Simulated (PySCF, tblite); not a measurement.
# C2H12BGeNSi: geometry, infrared bands and NMR shifts

Wanted: the infrared bands and NMR shifts of C2H12BGeNSi (`CB(C)[SiH2][NH][GeH3]`), by calculation.

The runs use tblite 0.8.0 and PySCF 2.14.0, with density-fitted response routines of our own; the level of theory stands in each step. All values are computed, except where a source is named. Atoms count from 0, in the outputs and in this text.

**1. The molecule as given**

18 atoms, charge 0, multiplicity 1; geometry from: force field or distance geometry start.

Bonds of the start (Å): C0–B1 1.58, B1–C2 1.58, B1–Si3 1.95, Si3–N4 1.79, N4–Ge5 1.87, C0–H6 1.11, C0–H7 1.11, C0–H8 1.11, C2–H9 1.10, C2–H10 1.12, C2–H11 1.12, Si3–H12 1.49, Si3–H13 1.48, N4–H14 1.03, Ge5–H15 1.54, Ge5–H16 1.56, Ge5–H17 1.54.

**2. Relaxing the molecule with GFN2-xTB**

The job: settings as JSON, then the geometry in Å.

```
{"job": {"kind": "relax", "xc": "GFN2-xTB", "basis": "xTB"}, "charge": 0, "multiplicity": 1}
C     -1.299100    -0.425800    -1.746600
B     -1.119300    -0.122200    -0.205300
C     -1.949300     1.013300     0.517400
Si     0.197300    -1.117400     0.829000
N      1.419500    -0.006800     1.523800
Ge     2.492800     0.573300     0.103600
H     -1.077500     0.496900    -2.330700
H     -2.351800    -0.721000    -1.931200
H     -0.624300    -1.241400    -2.070600
H     -1.273600     1.784500     0.925000
H     -2.650200     1.491600    -0.215800
H     -2.554800     0.575300     1.345000
H     -0.498400    -1.808800     1.949100
H      0.856400    -2.132100    -0.015800
H      2.028200    -0.564400     2.146600
H      3.140400    -0.647300    -0.583500
H      3.616100     1.498100     0.662400
H      1.638800     1.360500    -0.913900
```

Command:

```console
$ OMP_NUM_THREADS=1 python probes_run.py task.json out
```

This one command runs all jobs of the session in turn.

Log:

```text
step      E/eV     max force
  0    -494.91115    1.196
  1    -495.01193    0.922
  2    -495.11770    0.754
  3    -495.14698    0.526
  4    -495.17244    0.319
  5    -495.18635    0.357
  6    -495.20808    0.425
  7    -495.22824    0.441
  8    -495.25075    0.330
  9    -495.26625    0.334
 10    -495.27655    0.265
 11    -495.28306    0.223
 12    -495.28814    0.186
 13    -495.29274    0.181
 14    -495.29709    0.170
 15    -495.30161    0.171
 16    -495.30601    0.167
 17    -495.30943    0.155
 18    -495.31200    0.139
 19    -495.31441    0.128
 20    -495.31680    0.161
 21    -495.31910    0.171
 22    -495.32123    0.172
 23    -495.32320    0.138
 24    -495.32510    0.131
 25    -495.32679    0.116
 26    -495.32799    0.105
 27    -495.32882    0.086
 28    -495.32959    0.104
 29    -495.33042    0.111
 30    -495.33138    0.092
 31    -495.33248    0.086
 32    -495.33362    0.103
 33    -495.33449    0.059
 34    -495.33500    0.052
 35    -495.33538    0.054
 36    -495.33578    0.053
 37    -495.33628    0.051
 38    -495.33680    0.052
 39    -495.33724    0.051
 40    -495.33764    0.049
 41    -495.33807    0.055
 42    -495.33850    0.066
 43    -495.33888    0.053
 44    -495.33921    0.041
 45    -495.33955    0.054
 46    -495.34001    0.059
 47    -495.34055    0.065
 48    -495.34100    0.048
 49    -495.34131    0.044
 50    -495.34159    0.045
 51    -495.34196    0.071
 52    -495.34245    0.076
 53    -495.34288    0.046
 54    -495.34316    0.036
 55    -495.34336    0.041
 56    -495.34359    0.064
 57    -495.34387    0.066
 58    -495.34413    0.040
 59    -495.34434    0.036
 60    -495.34459    0.047
 61    -495.34497    0.088
 62    -495.34548    0.105
 63    -495.34592    0.078
 64    -495.34619    0.037
 65    -495.34637    0.049
 66    -495.34665    0.059
 67    -495.34714    0.084
 68    -495.34779    0.090
 69    -495.34839    0.058
 70    -495.34884    0.047
 71    -495.34925    0.061
 72    -495.34965    0.059
 73    -495.35004    0.048
 74    -495.35036    0.036
 75    -495.35064    0.043
 76    -495.35092    0.064
 77    -495.35122    0.069
 78    -495.35151    0.040
 79    -495.35173    0.032
 80    -495.35186    0.039
 81    -495.35202    0.038
 82    -495.35230    0.026
 83    -495.35247    0.026
 84    -495.35265    0.027
 85    -495.35279    0.028
 86    -495.35295    0.029
 87    -495.35314    0.027
 88    -495.35336    0.035
 89    -495.35354    0.036
 90    -495.35366    0.026
 91    -495.35375    0.019
 92    -495.35384    0.019
 93    -495.35392    0.027
 94    -495.35402    0.031
 95    -495.35411    0.024
 96    -495.35419    0.021
 97    -495.35426    0.017
 98    -495.35431    0.021
 99    -495.35438    0.024
100    -495.35447    0.022
101    -495.35458    0.025
102    -495.35467    0.026
103    -495.35475    0.024
104    -495.35483    0.018
105    -495.35492    0.021
106    -495.35503    0.024
107    -495.35512    0.021
108    -495.35518    0.022
109    -495.35526    0.022
110    -495.35540    0.039
111    -495.35567    0.053
112    -495.35601    0.052
113    -495.35627    0.039
114    -495.35640    0.027
115    -495.35648    0.023
116    -495.35660    0.028
117    -495.35697    0.043
118    -495.35741    0.048
119    -495.35767    0.036
120    -495.35776    0.017
121    -495.35779    0.014
122    -495.35782    0.012
123    -495.35784    0.014
124    -495.35789    0.016
125    -495.35792    0.014
126    -495.35798    0.014
127    -495.35808    0.021
128    -495.35824    0.034
129    -495.35851    0.048
130    -495.35888    0.054
131    -495.35934    0.052
132    -495.35509    0.364
133    -495.35994    0.050
134    -495.36025    0.046
135    -495.36087    0.143
136    -495.36152    0.049
137    -495.36182    0.046
138    -495.36279    0.084
139    -495.36320    0.051
140    -495.36367    0.050
141    -495.36399    0.038
142    -495.36419    0.040
143    -495.36440    0.039
144    -495.36462    0.049
145    -495.36478    0.031
146    -495.36492    0.045
147    -495.36503    0.025
148    -495.36515    0.030
149    -495.36528    0.028
150    -495.36540    0.022
151    -495.36553    0.022
152    -495.36567    0.033
153    -495.36581    0.036
154    -495.36599    0.032
155    -495.36617    0.043
156    -495.36637    0.033
157    -495.36653    0.032
158    -495.36667    0.024
159    -495.36685    0.036
160    -495.36704    0.045
161    -495.36719    0.054
162    -495.36747    0.027
163    -495.36787    0.029
164    -495.36826    0.043
165    -495.36861    0.037
166    -495.36841    0.122
167    -495.36896    0.029
168    -495.36915    0.025
169    -495.36974    0.056
170    -495.37004    0.044
171    -495.37067    0.082
172    -495.37082    0.078
173    -495.37131    0.050
174    -495.37159    0.074
175    -495.37192    0.047
176    -495.37212    0.049
177    -495.37231    0.036
178    -495.37247    0.029
179    -495.37260    0.028
180    -495.37278    0.028
181    -495.37293    0.025
182    -495.37317    0.024
183    -495.37329    0.031
184    -495.37335    0.021
185    -495.37341    0.030
186    -495.37346    0.022
187    -495.37359    0.016
188    -495.37365    0.016
189    -495.37372    0.017
190    -495.37376    0.017
191    -495.37380    0.016
192    -495.37382    0.023
193    -495.37385    0.016
194    -495.37387    0.008
```

The steps of the relaxation: (not every step is listed)

| step | energy from step 0 (eV) | largest force (eV/Å) |
| --- | --- | --- |
| 0 | 0.0000 | 1.1958 |
| 1 | -0.1008 | 0.9225 |
| 2 | -0.2065 | 0.7535 |
| 3 | -0.2358 | 0.5262 |
| 4 | -0.2613 | 0.3190 |
| 5 | -0.2752 | 0.3573 |
| 6 | -0.2969 | 0.4246 |
| 7 | -0.3171 | 0.4410 |
| 8 | -0.3396 | 0.3297 |
| 26 | -0.4168 | 0.1048 |
| 44 | -0.4281 | 0.0410 |
| 62 | -0.4343 | 0.1047 |
| 80 | -0.4407 | 0.0389 |
| 98 | -0.4432 | 0.0214 |
| 116 | -0.4454 | 0.0284 |
| 134 | -0.4491 | 0.0460 |
| 152 | -0.4545 | 0.0326 |
| 170 | -0.4589 | 0.0436 |
| 188 | -0.4625 | 0.0163 |
| 189 | -0.4626 | 0.0166 |
| 190 | -0.4626 | 0.0175 |
| 191 | -0.4626 | 0.0157 |
| 192 | -0.4627 | 0.0231 |
| 193 | -0.4627 | 0.0161 |
| 194 | -0.4627 | 0.0081 |

Distances of close pairs at the start and the end, largest changes first:

| bond | before (Å) | after (Å) | change (Å) |
| --- | --- | --- | --- |
| N4–Ge5 | 1.872 | 1.803 | -0.069 |
| Ge5–H16 | 1.559 | 1.498 | -0.061 |
| Ge5–H17 | 1.544 | 1.499 | -0.046 |
| Si3–N4 | 1.792 | 1.755 | -0.037 |
| Ge5–H15 | 1.543 | 1.508 | -0.036 |
| C2–H10 | 1.121 | 1.089 | -0.032 |
| N4–H14 | 1.034 | 1.009 | -0.026 |
| C0–H6 | 1.114 | 1.089 | -0.025 |

The final coordinates are the input of the step that follows.

**3. Vibrational analysis with GFN2-xTB**

The job: settings as JSON, then the geometry in Å.

```
{"job": {"kind": "ir", "xc": "GFN2-xTB", "basis": "xTB"}, "charge": 0, "multiplicity": 1}
C     -1.091036    -0.389543    -1.726737
B     -1.108396    -0.134974    -0.173071
C     -1.887628     1.099494     0.415208
Si    -0.031707    -1.274693     1.013501
N      1.487757    -0.422949     1.227011
Ge     2.343467     0.580183    -0.003364
H     -1.812572     0.190669    -2.300111
H     -1.217684    -1.440136    -1.986373
H     -0.097006    -0.116567    -2.094742
H     -1.182828     1.764474     0.918523
H     -2.436386     1.692258    -0.315224
H     -2.590500     0.793560     1.190631
H     -0.476602    -1.485333     2.407639
H      0.262120    -2.644004     0.519045
H      2.096839    -0.843425     1.912118
H      2.701000    -0.174750    -1.258456
H      3.595546     1.102452     0.630904
H      1.436857     1.709601    -0.388158
```

Log:

```text
mode    cm-1     km/mol
  1      20.8      0.27
  2      44.2      0.19
  3      61.6      0.11
  4      74.0      3.64
  5      79.8      0.15
  6     140.3      0.20
  7     165.6      1.63
  8     187.1      0.93
  9     279.5      0.79
 10     340.7      8.98
 11     380.9     45.11
 12     470.2     90.38
 13     505.4     41.01
 14     540.9     52.32
 15     549.0     43.72
 16     584.4     51.28
 17     610.8     83.46
 18     663.2      0.46
 19     744.7    525.79
 20     776.2    395.96
 21     819.4    112.04
 22     819.6     96.57
 23     838.7    230.71
 24     852.9    106.19
 25     861.0     81.75
 26     882.8     97.78
 27     883.5     44.83
 28    1113.8     91.57
 29    1120.9     51.73
 30    1146.9     97.53
 31    1374.9     54.86
 32    1383.7     10.79
 33    1471.0      2.08
 34    1479.7      3.92
 35    1487.6      2.92
 36    1495.3      0.94
 37    1911.6    214.94
 38    1989.9    356.02
 39    2039.9    507.61
 40    2061.6    569.56
 41    2130.4    362.17
 42    2949.4     26.36
 43    2979.1     26.59
 44    3003.5     18.90
 45    3008.6     29.67
 46    3014.9      9.62
 47    3017.1     72.94
 48    3435.9      2.21
```

Which atoms move in the most intense modes:

| cm⁻¹ | km/mol | atoms |
| --- | --- | --- |
| 745 | 525.8 | H12 30 %, H13 20 %, Si3 17 %, N4 12 % |
| 776 | 396.0 | H16 28 %, H17 23 %, H15 14 % |
| 839 | 230.7 | H12 43 %, H13 42 % |
| 1912 | 214.9 | H15 80 %, H16 11 % |
| 1990 | 356.0 | H17 49 %, H16 31 %, H15 17 % |
| 2040 | 507.6 | H16 57 %, H17 41 % |
| 2062 | 569.6 | H13 91 % |
| 2130 | 362.2 | H12 92 % |

**4. NMR shieldings: PBE0/pcSseg-1**

The job, as its differences from that of step 3:

```diff
@@ -1,2 +1,2 @@
-{"job": {"kind": "ir", "xc": "GFN2-xTB", "basis": "xTB"}, "charge": 0, "multiplicity": 1}
+{"job": {"kind": "nmr", "xc": "PBE0", "basis": "pcSseg-1"}, "charge": 0, "multiplicity": 1}
 C     -1.091036    -0.389543    -1.726737
```

With the program's defaults for keys left out, this is: GIAO PBE0/pcSseg-1 NMR shielding, non-relativistic, gas phase.

Log:

```text
coarse grid: 64152 points
cycle   1  E = -2528.5850046892  dE = -3.789e-01  |g| = 1.007e+00  |ddm| = 3.779e+00
cycle   2  E = -2528.4985371865  dE =  8.647e-02  |g| = 1.147e+00  |ddm| = 1.446e+00
cycle   3  E = -2528.6908893941  dE = -1.924e-01  |g| = 1.930e-01  |ddm| = 1.051e+00
cycle   4  E = -2528.6984072848  dE = -7.518e-03  |g| = 6.208e-02  |ddm| = 2.311e-01
cycle   5  E = -2528.6990952906  dE = -6.880e-04  |g| = 4.600e-03  |ddm| = 5.818e-02
cycle   6  E = -2528.6990995568  dE = -4.266e-06  |g| = 1.084e-03  |ddm| = 6.457e-03
final grid: 134048 points
cycle   7  E = -2528.6991113937  dE = -9.997e-08  |g| = 1.115e-03  |ddm| = 3.155e-03
cycle   8  E = -2528.6991113359  dE =  5.773e-08  |g| = 1.372e-03  |ddm| = 2.045e-03
cycle   9  E = -2528.6991116275  dE = -2.916e-07  |g| = 1.509e-04  |ddm| = 1.033e-03
cycle  10  E = -2528.6991116321  dE = -4.587e-09  |g| = 4.350e-05  |ddm| = 1.829e-04
cycle  11  E = -2528.6991116325  dE = -3.861e-10  |g| = 3.005e-06  |ddm| = 4.432e-05
converged SCF energy = -2528.6991116325

GIAO shielding tensors (ppm)
atom      isotropic    diamagn.    paramagn.     s11        s22        s33       span
  0 C      159.300     253.966     -94.666    129.315    169.267    179.318     50.003
  1 B       -7.745     196.124    -203.868    -80.467    -77.016    134.249    214.716
  2 C      161.624     253.112     -91.488    133.084    173.067    178.721     45.638
  3 Si     399.710     880.728    -481.018    355.829    406.014    437.288     81.459
  4 N      291.097     324.681     -33.584    264.498    267.552    341.240     76.743
  5 Ge    1471.427    2757.250   -1285.823   1336.206   1422.211   1655.865    319.659
  6 H       29.820      31.177      -1.357     26.432     28.846     34.181      7.750
  7 H       29.694      30.909      -1.215     25.444     29.214     34.424      8.980
  8 H       30.195      32.536      -2.342     26.863     28.940     34.781      7.918
  9 H       29.947      31.924      -1.977     26.901     29.056     33.885      6.984
 10 H       29.914      31.217      -1.303     26.680     29.059     34.003      7.323
 11 H       30.059      30.047       0.012     25.610     29.237     35.329      9.718
 12 H       26.646      29.706      -3.060     23.644     24.565     31.728      8.084
 13 H       26.615      29.781      -3.166     23.822     24.284     31.739      7.916
 14 H       32.930      30.804       2.127     21.730     29.886     47.175     25.444
 15 H       27.162      29.721      -2.559     20.705     22.478     38.304     17.598
 16 H       27.383      28.854      -1.471     20.553     22.342     39.255     18.701
 17 H       27.931      31.205      -3.274     21.231     24.698     37.864     16.632
```

Run time: 33 s. Hardware: 1 thread of Arm Neoverse V2, shared host; peak memory 0.79 GiB.

Shifts follow as δ = σ(reference) − σ, with reference shieldings (ppm) from runs at the same level and on the same kind of geometry: 1H TMS 31.72, 13C TMS 186.9, 29Si TMS 349.2, 15N NH3 267.7, 11B BF3·OEt2 100.1, 73Ge GeMe4 1331. The references are single molecules in the gas phase, so shifts against H2O, NH3, PH3, H3PO4 or CFCl3 are not on the usual liquid scales and can be off by tens of ppm. Atoms listed in one row are averaged.

| atoms | environment | σ (ppm) | δ (ppm) |
| --- | --- | --- | --- |
| C0, C2 | methyl carbon bonded to B | 160.5 | 26.5 |
| H12, H13 | hydrogen on a silicon bonded to B, N | 26.63 | 5.09 |
| H15, H16, H17 | hydrogen on a germanium bonded to N | 27.49 | 4.22 |
| H6, H7, H8, H9, H10, H11 | hydrogen on a methyl carbon bonded to B | 29.94 | 1.78 |
| H14 | hydrogen on a nitrogen bonded to Ge, Si | 32.93 | -1.21 |
| B1 | boron bonded to 2 C, Si | -7.7 | 107.8 |
| Si3 | silicon bonded to B, N, 2 H | 399.7 | -50.6 |
| N4 | nitrogen bonded to Ge, Si, H | 291.1 | -23.4 |
| Ge5 | germanium bonded to N, 3 H | 1471 | -140 |

Charges from the same density, by scheme (e):

| atoms | Mulliken | IAO | Hirshfeld | ESP fit |
| --- | --- | --- | --- | --- |
| C0, C2 | -0.50 | -0.56 | -0.19 | -0.60 |
| B1 | 0.03 | 0.08 | 0.14 | 0.56 |
| Si3 | 0.72 | 0.72 | 0.28 | 0.29 |
| N4 | -0.87 | -0.90 | -0.34 | -0.76 |
| Ge5 | 0.40 | 0.62 | 0.35 | 0.37 |

Mayer bond orders: C0–B1 1.06, B1–C2 1.06, B1–Si3 0.91, Si3–N4 0.96, N4–Ge5 0.92.

Orbitals, density, ELF and potential are computed afterwards from the orbital file.

Frontier orbitals at PBE0/pcSseg-1, with the share of their density that lies nearest to each atom:

| orbital | energy (eV) | lies on |
| --- | --- | --- |
| HOMO | -6.92 | N4 57 %; H13 13 %; H14, H15 about 8 % each |
| LUMO | -1.70 | B1 52 %; Si3 9 % |

ELF in a plane through or near 6 of the atoms.

Ten even steps from '0' (0.00) to '9' (1.00):
```
0000000000000000000000000000
0000000000000000000000000000
0000000000000000000000000000
0000000011000000000000000000
0000002799600034100100000000
0000017999940199726994000000
0000017999950299869999200000
0000014899730088659998100000
0000001333210027886541000000
0000000245520242375100000000
0000000268762581903100000000
0000004784483299333100000000
0000029998771057411100000000
0000018984124652000100000000
0000000100049994000000000000
0000000000189996000000000000
0000000000289995000000000000
0000000000014420000000000000
0000000000000000000000000000
0000000000000000000000000000
```
The map spans 12.2 Å across and 10.6 Å up, centred on the molecule. Atoms in the plane (x, y in Å): B1 (1.1, -0.2), N4 (-1.8, -0.8), H6 (2.4, 1.7), H8 (0.6, 1.9), H14 (-2.6, -1.4), H15 (-2.3, 1.9).

On the surface of density 0.002 e/bohr³ the electrostatic potential runs from -0.87 V near N4 to 1.38 V near H14.

**5. Results**

| quantity | value |
| --- | --- |
| strongest single infrared mode (GFN2-xTB) | 2062 cm⁻¹, 570 km/mol |
| zero-point energy (GFN2-xTB) | 81.2 kcal/mol |
| 13C shifts against TMS (PBE0/pcSseg-1, means over atoms taken as alike) | 26.5 ppm |
| 1H shifts against TMS (PBE0/pcSseg-1, means over atoms taken as alike) | 5.09, 4.22, 1.78, -1.21 ppm |
| 11B shifts against BF3·OEt2 (PBE0/pcSseg-1) | 107.8 ppm |
| 29Si shifts against TMS (PBE0/pcSseg-1) | -50.6 ppm |
| 15N shifts against NH3 (PBE0/pcSseg-1) | -23.4 ppm |
| 73Ge shifts against GeMe4 (PBE0/pcSseg-1) | -140 ppm |
| surface potential, least and greatest | -0.87 V and 1.38 V |

Over 194 steps the energy fell by 0.463 eV; of the close pairs, N4–Ge5 changed most, 1.872 to 1.803 Å. All 48 modes are real, so the xTB geometry is a minimum. The strongest single mode, at 2062 cm⁻¹, moves mainly H13. Unscaled tight-binding wavenumbers are off by several per cent, some by more. Its intensities can rank the bands wrongly. At PBE0/pcSseg-1: The largest span, 320 ppm, is at Ge5, where the paramagnetic term is -1286 ppm. By nearest atom (PBE0/pcSseg-1), the HOMO sits on N4 57 %; H13 13 % and the LUMO on B1 52 %; Si3 9 %. Spin-orbit coupling is left out, which matters for shieldings and couplings at and beside the heavy atoms.
